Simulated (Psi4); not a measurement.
**USCAN/def2-TZVPD (core potential, sweep point 8) run of InNH2Cl (SMILES [NH2][In][Cl])**

What is the vertical electron affinity of InNH2Cl at USCAN/def2-TZVPD (core potential, sweep point 8)? 

The results are computed with Psi4 1.11.

4 further runs of the same task are left out: 4 that didn't finish.

**1. The molecule**

The species is InNH2Cl (5 atoms), meant as a doublet with charge 0. SMILES: `[NH2][In][Cl]`. The shape is that of a PBE0-D4/def2-TZVP optimisation. This is one conformer, not always the lowest.

Bond lengths: N1–In2 2.072 Å, In2–Cl3 2.369 Å, N1–H4 1.015 Å, N1–H5 1.017 Å. Angles: N1–In2–Cl3 113.1°, In2–N1–H4 113.0°, In2–N1–H5 110.3°, H4–N1–H5 107.4°.

**2. The energy at USCAN/def2-TZVPD (core potential, sweep point 8)**

Contents of calc.in:

```
memory 1.6 GB

molecule mol {
  0 2
  N     -0.142600     0.808600    -0.493900
  In    -0.411600    -1.217800    -0.153300
  Cl     1.391500    -2.211500     1.018700
  H     -0.999700     1.283800    -0.756700
  H      0.212300     1.263200     0.343800
  symmetry c1
}

set basis def2-TZVPD
set reference uks
set puream true
set scf_type pk
set dft_radial_points 99
set dft_spherical_points 590
set maxiter 150

e_tot, wfn = energy('scan', return_wfn=True)
print_variables()
```

Command:

```bash
$ psi4 calc.in calc.out -n 1
```

calc.out:

```text
[...]
    !!!  WARNING: ECP capability is in beta. Please check occupations closely.  !!!
[...]
  Running in c1 symmetry.
[...]
  Nuclear repulsion =  154.716518533842446
[...]
  Multiplicity = 2
[...]
  Nalpha       = 24
  Nbeta        = 23
[...]
    Number of basis functions: 157
[...]
   @UKS iter   1:  -705.77461685026026   -4.74442e-01   7.80247e-03 ADIIS/DIIS
[...]
   @UKS iter  12:  -706.43833722224656   -1.05465e-07   7.83122e-07 DIIS
[...]
   @S^2 Observed:                7.585502907E-01
[...]
    Orbital Energies [Eh]
    ---------------------
    Alpha Occupied:
       1A   -101.184191     2A    -14.165505     3A     -9.331856
       4A     -7.074864     5A     -7.069862     6A     -7.069540
       7A     -4.639706     8A     -3.039770     9A     -3.034424
      10A     -3.030863    11A     -0.827377    12A     -0.763380
      13A     -0.722830    14A     -0.721122    15A     -0.720168
      16A     -0.713310    17A     -0.700536    18A     -0.453992
      19A     -0.404315    20A     -0.326861    21A     -0.283296
      22A     -0.279274    23A     -0.266202    24A     -0.213523
    Alpha Virtual:
      25A     -0.079857    26A     -0.016190    27A     -0.008619
[...]
  @UKS Final Energy:  -706.43833722224656
   => Energetics <=
    Nuclear Repulsion Energy =            154.7165185338424465
    One-Electron Energy =               -1355.2475623728275878
    Two-Electron Energy =                 546.8432934180443681
    DFT Exchange-Correlation Energy =     -52.7505868013057864
    Empirical Dispersion Energy =           0.0000000000000000
    VV10 Nonlocal Energy =                  0.0000000000000000
    Total Energy =                       -706.4383372222465596
[...]
 Multipole Moments:
 ------------------------------------------------------------------------------------
     Multipole            Electronic (a.u.)      Nuclear  (a.u.)        Total (a.u.)
 ------------------------------------------------------------------------------------
 L = 1.  Multiply by 2.5417464519 to convert [e a0] to [Debye]
 Dipole X            :        -26.9002152           25.7573826           -1.1428326
 Dipole Y            :         -4.3894070            5.0215680            0.6321611
 Dipole Z            :        -13.9438378           13.6131492           -0.3306886
 Magnitude           :                                                    1.3472375
[...]
```

Wall time 70 s (1 thread of Intel Xeon 6975P-C (Granite Rapids), shared host); peak memory 1.2 GiB.

**3. The singlet anion**

Contents of job.in:

```
memory 1600 MB

molecule {
  -1 1
  N     -0.142600     0.808600    -0.493900
  In    -0.411600    -1.217800    -0.153300
  Cl     1.391500    -2.211500     1.018700
  H     -0.999700     1.283800    -0.756700
  H      0.212300     1.263200     0.343800
  symmetry c1
}

set basis def2-TZVPD
set puream true
set scf_type pk
set dft_radial_points 99
set dft_spherical_points 590

energy('scan')
```

Command:

```bash
$ psi4 -i job.in -o job.out -n 1
```

job.out:

```text
[...]
    !!!  WARNING: ECP capability is in beta. Please check occupations closely.  !!!
[...]
  Running in c1 symmetry.
[...]
  Nuclear repulsion =  154.716518533842446
[...]
  Multiplicity = 1
[...]
  Nalpha       = 24
  Nbeta        = 24
[...]
    Number of basis functions: 157
[...]
   @RKS iter   1:  -705.68130090164857   -3.81126e-01   8.53128e-03 DIIS/ADIIS
[...]
   @RKS iter  11:  -706.51187508032604   -3.84168e-08   7.66198e-07 DIIS
[...]
    Orbital Energies [Eh]
    ---------------------
    Doubly Occupied:
       1A   -100.995315     2A    -13.945463     3A     -9.144319
       4A     -6.884996     5A     -6.883133     6A     -6.882455
       7A     -4.406415     8A     -2.806074     9A     -2.801771
      10A     -2.797022    11A     -0.612716    12A     -0.568263
      13A     -0.489791    14A     -0.487304    15A     -0.486161
      16A     -0.481906    17A     -0.476886    18A     -0.253526
      19A     -0.193272    20A     -0.125951    21A     -0.104117
      22A     -0.099404    23A     -0.060907    24A      0.011836
[...]
  @RKS Final Energy:  -706.51187508032604
   => Energetics <=
    Nuclear Repulsion Energy =            154.7165185338424465
    One-Electron Energy =               -1365.0472464160006894
    Two-Electron Energy =                 556.7864393355644097
    DFT Exchange-Correlation Energy =     -52.9675865337321525
    Empirical Dispersion Energy =           0.0000000000000000
    VV10 Nonlocal Energy =                  0.0000000000000000
    Total Energy =                       -706.5118750803260355
[...]
 Multipole Moments:
 ------------------------------------------------------------------------------------
     Multipole            Electronic (a.u.)      Nuclear  (a.u.)        Total (a.u.)
 ------------------------------------------------------------------------------------
 L = 1.  Multiply by 2.5417464519 to convert [e a0] to [Debye]
 Dipole X            :        -26.2351421           25.7573826           -0.4777595
 Dipole Y            :         -4.6047638            5.0215680            0.4168042
 Dipole Z            :        -13.4678328           13.6131492            0.1453164
 Magnitude           :                                                    0.6504589
[...]
```

It took 47 s on 1 thread of Intel Xeon 6975P-C (Granite Rapids), shared host; peak memory 1.2 GiB.

**4. What came out**

Level: USCAN/def2-TZVPD (core potential, sweep point 8).

| quantity | value |
| --- | --- |
| doublet InNH2Cl: total energy | -706.43834 Eh |
| doublet InNH2Cl: dipole moment | 3.42 D |
| doublet InNH2Cl: HOMO energy (highest over α and β) | -5.81 eV |
| doublet InNH2Cl: LUMO energy (lowest over α and β) | -4.32 eV |
| doublet InNH2Cl: ⟨S²⟩ | 0.759 |
| singlet anion: total energy | -706.51188 Eh |
| singlet anion: HOMO energy | 0.32 eV |
| singlet anion: LUMO energy | 2.93 eV |
| singlet anion: HOMO–LUMO gap (to an unbound level, set by the basis) | 2.60 eV |
| vertical electron affinity (to the singlet anion) | 2.001 eV |

At fixed nuclei the extra electron is bound by 2.00 eV (193 kJ/mol). The HOMO (singlet anion) lies at positive energy, 0.32 eV, as semi-local functionals often give for anions; only total energies tell whether the electron is bound.
